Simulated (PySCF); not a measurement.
# GeH2Cl (SMILES [Cl][GeH2]) at UCCSDT/STO-3G

What is the energy change on altering one bond length of GeH2Cl at UCCSDT/STO-3G? The job is set up through a Python script.

The calculation is run with PySCF 2.14.0.

7 further runs of the same task are left out: 7 set aside as unsound or not needed.

### 1 The system as given

GeH2Cl has 4 atoms, charge 0, and is taken as a doublet. As SMILES, `[Cl][GeH2]`. Geometry: relaxed at PBE0-D4/def2-TZVP.

Bond lengths: Cl1–Ge2 2.156 Å, Ge2–H3 1.546 Å, Ge2–H4 1.546 Å. Angles: Cl1–Ge2–H3 106.8°, Cl1–Ge2–H4 106.8°, H3–Ge2–H4 112.3°.

### 2 The energy at UCCSDT/STO-3G

The input, input.py:

```python
from pyscf import gto, cc

molecule = gto.M(
    atom=[
    ('Cl', (-1.562900, 0.305200, 0.993500)),
    ('Ge', (0.106700, -0.451100, -0.141600)),
    ('H', (0.072700, 0.259600, -1.514200)),
    ('H', (1.383400, -0.113700, 0.662300)),
],
    spin=1,
    verbose=3,
    charge=0,
    basis='sto-3g',
    max_memory=1860,
)

mf = molecule.UHF()
mf.conv_tol = 1e-10
mf.kernel()
if not mf.converged:
    mf = mf.newton().run(mf.mo_coeff, mf.mo_occ)

mycc = cc.CCSDT(mf, frozen=14)
mycc.kernel()
etot = mycc.e_tot
print(f'total energy: {etot:.8f} hartree')
```

Run with:

```console
OMP_NUM_THREADS=1 python input.py
```

Log:

```text
converged SCF energy = -2507.50633637417  <S^2> = 0.75158583  2S+1 = 2.0015852
_make_eris_incore_UCCSDT

WARN: A large `blksize_v_aaa` is being used, which may cause large memory consumption
      for storing contraction intermediates. If memory is sufficient, consider using
      `pyscf.cc.uccsdt_highm.UCCSDT` instead.

WARN: A large `blksize_v_aab` is being used, which may cause large memory consumption
      for storing contraction intermediates. If memory is sufficient, consider using
      `pyscf.cc.uccsdt_highm.UCCSDT` instead.

UCCSDT converged
E(UCCSDT) = -2507.556011506884   E_corr = -0.04967513271551749
E_corr(same-spin) = -0.00233615955751029
E_corr(oppo-spin) = -0.0473389731580072
total energy: -2507.55601151 hartree
```

Wall time 3 s (1 thread of Arm Neoverse V1, shared host); peak memory 0.12 GiB.

### 3 The distorted shape at the same level

The input, calc.py:

```python
from pyscf import gto, scf, cc

molecule = gto.Mole()
molecule.atom = '''
Cl    -2.876352    -1.034874     4.990018
Ge     0.278735    -2.464074     2.844990
H      0.137383     0.490573    -2.861423
H      2.691348    -1.826481     4.364141
'''
molecule.spin = 1
molecule.basis = 'sto-3g'
molecule.verbose = 3
molecule.max_memory = 1860
molecule.unit = 'bohr'
molecule.charge = 0
molecule.build()

hf = scf.UHF(molecule)
hf.conv_tol = 1e-10
hf.kernel()
if not hf.converged:
    hf = hf.newton().run(hf.mo_coeff, hf.mo_occ)

mycc = cc.CCSDT(hf, frozen=14)
mycc.kernel()
e_final = mycc.e_tot
print('E = %.10f Eh' % e_final)
```

Run with:

```console
OMP_NUM_THREADS=1 python calc.py
```

Log:

```text
converged SCF energy = -2507.37563493313  <S^2> = 0.75322285  2S+1 = 2.0032203
_make_eris_incore_UCCSDT

WARN: A large `blksize_v_aaa` is being used, which may cause large memory consumption
      for storing contraction intermediates. If memory is sufficient, consider using
      `pyscf.cc.uccsdt_highm.UCCSDT` instead.

WARN: A large `blksize_v_aab` is being used, which may cause large memory consumption
      for storing contraction intermediates. If memory is sufficient, consider using
      `pyscf.cc.uccsdt_highm.UCCSDT` instead.

UCCSDT converged
E(UCCSDT) = -2507.426077923781   E_corr = -0.05044299065113942
E_corr(same-spin) = -0.00328360766567126
E_corr(oppo-spin) = -0.0471593829854682
E = -2507.4260779238 Eh
```

Run time: 5.7 s. Hardware: 1 thread of Arm Neoverse V1, shared host; peak memory 0.11 GiB.

### 4 What came out

At UCCSDT/STO-3G, 14 core orbitals frozen:

| quantity | value |
| --- | --- |
| first shape: total energy | -2507.55601 Eh |
| first shape: dipole moment (Hartree–Fock density) | 3.22 D |
| first shape: HOMO energy (Hartree–Fock orbitals) (highest over α and β) | -7.45 eV |
| first shape: LUMO energy (Hartree–Fock orbitals) (lowest over α and β) | 3.96 eV |
| first shape: correlation energy (14 core orbitals frozen) | -49.7 mEh |
| first shape: ⟨S²⟩ of the reference determinant | 0.752 |
| first shape: T1 diagnostic | 0.006 |
| distorted shape: total energy | -2507.42608 Eh |
| distorted shape: dipole moment (Hartree–Fock density) | 2.63 D |
| distorted shape: HOMO energy (Hartree–Fock orbitals) (highest over α and β) | -6.76 eV |
| distorted shape: LUMO energy (Hartree–Fock orbitals) (lowest over α and β) | 3.70 eV |
| distorted shape: correlation energy (14 core orbitals frozen) | -50.4 mEh |
| distorted shape: ⟨S²⟩ of the reference determinant | 0.753 |
| distorted shape: T1 diagnostic | 0.012 |
| energy change with the Ge2–H3 bond stretched from 1.546 to 3.401 Å | 3.536 eV |

With the Ge2–H3 bond stretched from 1.546 to 3.401 Å the energy rises by 3.54 eV (82 kcal/mol). The first shape isn't relaxed at this level, so the change isn't measured from a minimum. The minimal basis adds a large error of its own. Mulliken charges (first shape) of the mean-field density run from -0.39 on Cl1 to +0.59 on Ge2; they depend strongly on the basis. Mulliken charges (distorted shape) of the mean-field density run from -0.41 on Cl1 to +0.57 on Ge2; they depend strongly on the basis.
